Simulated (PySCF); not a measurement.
# C₅H₈NS−: NMR shifts and electronic excitations

Wanted: the NMR shifts and electronic excitations of C₅H₈NS− (`CCC[C@H]([S-])C#N`), by calculation.

The runs use PySCF 2.14.0, with density-fitted response routines of our own; the level of theory stands in each step. All values are computed, except where a source is named. Atoms count from 0, in the outputs and in this text.

## Step 1: The starting structure

15 atoms, charge -1, multiplicity 1; geometry from: GFN2-xTB, normal-mode sample at 600 K. It lies 3.23 eV above the xTB minimum.

Bonds of the start (Å): C0–C1 1.55, C1–C2 1.57, C2–C3 1.61, C3–S4 1.70, C3–C5 1.38, C5–N6 1.20, C0–H7 1.24, C0–H8 1.43, C0–H9 1.38, C1–H10 1.13, C1–H11 1.18, C2–H12 1.11, C2–H13 1.08, C3–H14 1.13.

## Step 2: NMR shieldings: PBE0/pcSseg-1

Job settings and geometry (Å):

```
{"job": {"kind": "nmr", "xc": "PBE0", "basis": "pcSseg-1"}, "charge": -1, "multiplicity": 1}
C     -2.172518     0.522847    -0.395997
C     -0.625256     0.430843    -0.499743
C      0.109550    -0.721080     0.276435
C      1.660641    -0.704223    -0.136730
S      2.628588    -1.796540     0.740322
C      2.231027     0.499839     0.217152
N      2.793960     1.558427     0.316028
H     -2.363028     0.153663     0.767844
H     -2.919096    -0.183319    -1.391819
H     -2.468788     1.858388    -0.542688
H     -0.106360     1.303463    -0.010142
H     -0.334625     0.534422    -1.635372
H     -0.144407    -1.747301    -0.061930
H      0.086159    -0.435728     1.315676
H      1.548965    -0.859130    -1.251103
```

Method: GIAO PBE0/pcSseg-1 NMR shielding, non-relativistic, gas phase.

Command:

```console
> OMP_NUM_THREADS=1 python probes_run.py task.json out
```

One launch serves the whole session: the jobs run in the order shown.

The log of the run:

```text
coarse grid: 13080 points
cycle   1  E = -647.5765860665  dE =  3.852e-01  |g| = 5.053e-01  |ddm| = 3.448e+00
cycle   2  E = -647.5103603310  dE =  6.623e-02  |g| = 7.901e-01  |ddm| = 2.298e+00
cycle   3  E = -647.6497111537  dE = -1.394e-01  |g| = 2.246e-01  |ddm| = 1.278e+00
cycle   4  E = -647.6611704869  dE = -1.146e-02  |g| = 6.379e-02  |ddm| = 2.765e-01
cycle   5  E = -647.6620169142  dE = -8.464e-04  |g| = 1.664e-02  |ddm| = 7.636e-02
cycle   6  E = -647.6620881553  dE = -7.124e-05  |g| = 4.498e-03  |ddm| = 2.943e-02
cycle   7  E = -647.6620935811  dE = -5.426e-06  |g| = 1.453e-03  |ddm| = 8.851e-03
final grid: 121760 points
cycle   8  E = -647.7083737125  dE = -2.456e-05  |g| = 8.669e-03  |ddm| = 3.217e-02
cycle   9  E = -647.7083528482  dE =  2.086e-05  |g| = 1.221e-02  |ddm| = 2.755e-02
cycle  10  E = -647.7083929020  dE = -4.005e-05  |g| = 1.226e-03  |ddm| = 1.868e-02
cycle  11  E = -647.7083931593  dE = -2.573e-07  |g| = 6.702e-04  |ddm| = 1.394e-03
cycle  12  E = -647.7083932598  dE = -1.005e-07  |g| = 6.513e-05  |ddm| = 7.875e-04
cycle  13  E = -647.7083932608  dE = -9.941e-10  |g| = 3.149e-05  |ddm| = 1.682e-04
converged SCF energy = -647.7083932608

GIAO shielding tensors (ppm)
atom      isotropic    diamagn.    paramagn.     s11        s22        s33       span
  0 C      104.075     248.204    -144.129     81.703    110.572    119.949     38.246
  1 C      138.670     251.693    -113.023    120.007    137.748    158.256     38.249
  2 C      122.421     247.798    -125.378     84.347    126.632    156.282     71.936
  3 C      146.162     244.188     -98.026    115.284    157.804    165.397     50.113
  4 S      640.888    1054.572    -413.685    491.443    609.787    821.434    329.991
  5 C       50.827     261.458    -210.632    -80.683    -60.794    293.957    374.640
  6 N      -53.659     340.511    -394.170   -212.153    -70.965    122.140    334.293
  7 H       25.624      26.221      -0.597     22.417     24.759     29.695      7.278
  8 H       24.104      23.193       0.911     21.856     22.525     27.931      6.075
  9 H       24.282      23.945       0.337     20.609     23.435     28.801      8.192
 10 H       28.314      33.586      -5.272     23.227     30.507     31.208      7.981
 11 H       28.209      31.272      -3.063     23.160     30.056     31.409      8.249
 12 H       29.057      31.379      -2.322     25.822     29.974     31.376      5.554
 13 H       30.389      32.114      -1.725     28.104     30.752     32.311      4.207
 14 H       27.516      29.226      -1.711     22.169     27.251     33.128     10.958
```

Run time: 35 s. Hardware: 1 thread, shared host.

The references, computed at this level on geometries of the same kind, shield at (ppm): 1H TMS 31.72, 13C TMS 186.9, 15N NH3 267.7, 33S CS2 504. Their shielding less the atom's gives the shift. The references are single molecules in the gas phase, so shifts against H2O, NH3 or PH3 are not on the usual liquid scales. Each atom is listed at this fixed geometry, with no averaging over motion; a spectrum would average atoms that exchange fast.

```
atoms                                        environment  σ (ppm)  δ (ppm)
   C5                                     nitrile carbon     50.8    136.1
   C0                                                       104.1     82.9
   C2                                            sp3 CH2    122.4     64.5
   C1                                            sp3 CH2    138.7     48.3
   C3                 sp3 CH bonded to S, α to a nitrile    146.2     40.8
   H8                                                       24.10     7.61
   H9                                                       24.28     7.44
   H7                                                       25.62     6.09
  H14  hydrogen on an sp3 CH bonded to S, α to a nitrile    27.52     4.20
  H11                             hydrogen on an sp3 CH2    28.21     3.51
  H10                             hydrogen on an sp3 CH2    28.31     3.40
  H12                             hydrogen on an sp3 CH2    29.06     2.66
  H13                             hydrogen on an sp3 CH2    30.39     1.33
   S4                                 sulfur bonded to C      641     -137
   N6                                   nitrile nitrogen    -53.7    321.4
```

Charges from the same density, by scheme (e):

```
atoms  Mulliken    IAO  Hirshfeld  ESP fit
   C0     -0.36  -0.27      -0.08    -0.63
   C1     -0.30  -0.24      -0.08     0.66
   C2     -0.13  -0.26      -0.09    -0.74
   C3     -0.34  -0.22      -0.06    -0.35
   S4     -0.53  -0.61      -0.54    -0.66
   C5      0.14   0.15       0.04     0.50
   N6     -0.37  -0.38      -0.33    -0.61
```

Mayer bond orders: C0–C1 0.98, C1–C2 0.99, C2–C3 0.91, C3–S4 1.13, C3–C5 0.99, C5–N6 2.94.

## Step 3: Excited states and response: wB97X-D/def2-SVPD

Same as in step 2 but for these lines:

```diff
@@ -1,2 +1,2 @@
-{"job": {"kind": "nmr", "xc": "PBE0", "basis": "pcSseg-1"}, "charge": -1, "multiplicity": 1}
+{"job": {"kind": "uv", "xc": "wB97X-D", "basis": "def2-SVPD", "nstates": 5, "ntriplets": 2}, "charge": -1, "multiplicity": 1}
 C     -2.172518     0.522847    -0.395997
```

With the program's defaults for keys left out, this is: TDDFT wB97X-D/def2-SVPD, vertical, gas phase, core orbitals frozen in the response.

The log of the run:

```text
coarse grid: 13080 points
cycle   1  E = -647.6367885219  dE =  4.261e-01  |g| = 5.795e-01  |ddm| = 4.836e+00
cycle   2  E = -647.6069708824  dE =  2.982e-02  |g| = 7.959e-01  |ddm| = 2.380e+00
cycle   3  E = -647.7421566451  dE = -1.352e-01  |g| = 1.397e-01  |ddm| = 1.193e+00
cycle   4  E = -647.7468449704  dE = -4.688e-03  |g| = 4.460e-02  |ddm| = 2.721e-01
cycle   5  E = -647.7473581970  dE = -5.132e-04  |g| = 9.980e-03  |ddm| = 1.141e-01
cycle   6  E = -647.7473910931  dE = -3.290e-05  |g| = 3.207e-03  |ddm| = 3.682e-02
cycle   7  E = -647.7473953723  dE = -4.279e-06  |g| = 9.284e-04  |ddm| = 1.689e-02
final grid: 121760 points
cycle   8  E = -647.8230039315  dE = -1.089e-04  |g| = 7.729e-03  |ddm| = 1.421e-01
cycle   9  E = -647.8229979794  dE =  5.952e-06  |g| = 9.629e-03  |ddm| = 2.643e-02
cycle  10  E = -647.8230185219  dE = -2.054e-05  |g| = 2.085e-03  |ddm| = 1.235e-02
cycle  11  E = -647.8230194324  dE = -9.105e-07  |g| = 5.087e-04  |ddm| = 3.166e-03
cycle  12  E = -647.8230195157  dE = -8.328e-08  |g| = 1.333e-04  |ddm| = 1.981e-03
cycle  13  E = -647.8230195229  dE = -7.236e-09  |g| = 3.651e-05  |ddm| = 5.999e-04
cycle  14  E = -647.8230195238  dE = -8.447e-10  |g| = 1.244e-05  |ddm| = 3.480e-04
converged SCF energy = -647.8230195238

Static polarisability (au): isotropic 114.772, principal 90.225 119.251 134.841

Singlet excitations
state   eV       nm        f      main configurations
  1   3.8655    320.7   0.01648   H->L+1 0.65, H->L 0.18
  2   4.0620    305.2   0.04463   H-1->L+1 0.65, H-1->L 0.20
  3   4.6221    268.2   0.09326   H->L+3 0.62, H->L+4 0.26
  4   4.6352    267.5   0.00866   H->L 0.65, H->L+1 0.14, H-1->L 0.08
  5   4.6959    264.0   0.02878   H-1->L+3 0.56, H-1->L+4 0.24

Triplet excitations (Tamm-Dancoff, eV): 3.7511 3.9586
```

Run time: 64 s. Hardware: 1 thread, shared host.

The orbitals next to the gap, with their largest atomic shares:

```csv
orbital,eV,atoms
HOMO−3,-6.36,"N6 41 %, C5 28 %, C3 11 %"
HOMO−2,-6.04,"S4 29 %, N6 27 %, C5 15 %"
HOMO−1,-2.75,"S4 75 %, C3 14 %"
HOMO,-2.63,"S4 73 %, C3 10 %, N6 6 %"
LUMO,4.41,"C0 35 %, H8 24 %, H9 15 %"
LUMO+1,5.52,"S4 20 %, C5 12 %, H14 11 %"
LUMO+2,5.73,"C0 29 %, H9 23 %, H8 18 %"
```

With each of the 5 states as a Gaussian band of 0.4 eV half-width at 1/e, the curve within the window shown has maxima at 269 nm (ε 5,500) L/(mol cm). Beyond the last state computed it falls off for lack of states. The curve at chosen wavelengths:

nm, ε (L/mol/cm) and a bar:
```
      248       2404 #############
      253       3509 ###################
      258       4523 ########################
      264       5326 #############################
      269       5533 ##############################
      274       5362 #############################
      279       4951 ###########################
      285       4355 #######################
      290       3902 #####################
      295       3536 ###################
      300       3248 #################
      306       2958 ################
      311       2723 ##############
      316       2469 #############
      321       2192 ############
      327       1841 ##########
      332       1547 ########
      337       1268 ######
      342       1015 #####
      348        754 ####
      353        576 ###
      358        432 ##
      363        318 #
      369        216 #
      374        154 
      379        109
```

Further results of this job:

| property | computed |
| --- | --- |
| polarisability (Å³) | 17.01 |
| HOMO–LUMO gap (eV) | 7.04 |
| −ε(HOMO) (eV) | 2.63 |

## Step 4: Summary of results

| quantity | value |
| --- | --- |
| 13C shifts against TMS (PBE0/pcSseg-1) | 136.1, 82.9, 64.5, 48.3, 40.8 ppm |
| 1H shifts against TMS (PBE0/pcSseg-1) | 7.61, 7.44, 6.09, 4.20, 3.51, 3.40, 2.66, 1.33 ppm |
| 33S shifts against CS2 (PBE0/pcSseg-1) | -137 ppm |
| 15N shifts against NH3 (PBE0/pcSseg-1) | 321.4 ppm |
| lowest singlet (wB97X-D/def2-SVPD) | 3.87 eV (321 nm), f = 0.016 |
| brightest single state of those computed | state 3, 4.62 eV, f = 0.093 |
| lowest triplet | 3.75 eV |

Shifts at one fixed geometry are not the observed spectrum, which averages over the motion. At PBE0/pcSseg-1: The widest tensor belongs to C5: span 375 ppm, with a paramagnetic part of -211 ppm. The lowest singlet, at 3.87 eV, is HOMO→LUMO+1 0.65, HOMO→LUMO 0.18 and is weak; of the 5 states computed, the strongest absorption comes from state 3 at 4.62 eV. The lowest triplet lies 0.11 eV below the lowest singlet (triplets in Tamm-Dancoff, singlets in full TDDFT). The lowest singlet lies above −ε(HOMO); no detachment energy was computed, so the anion's states may not be bound.
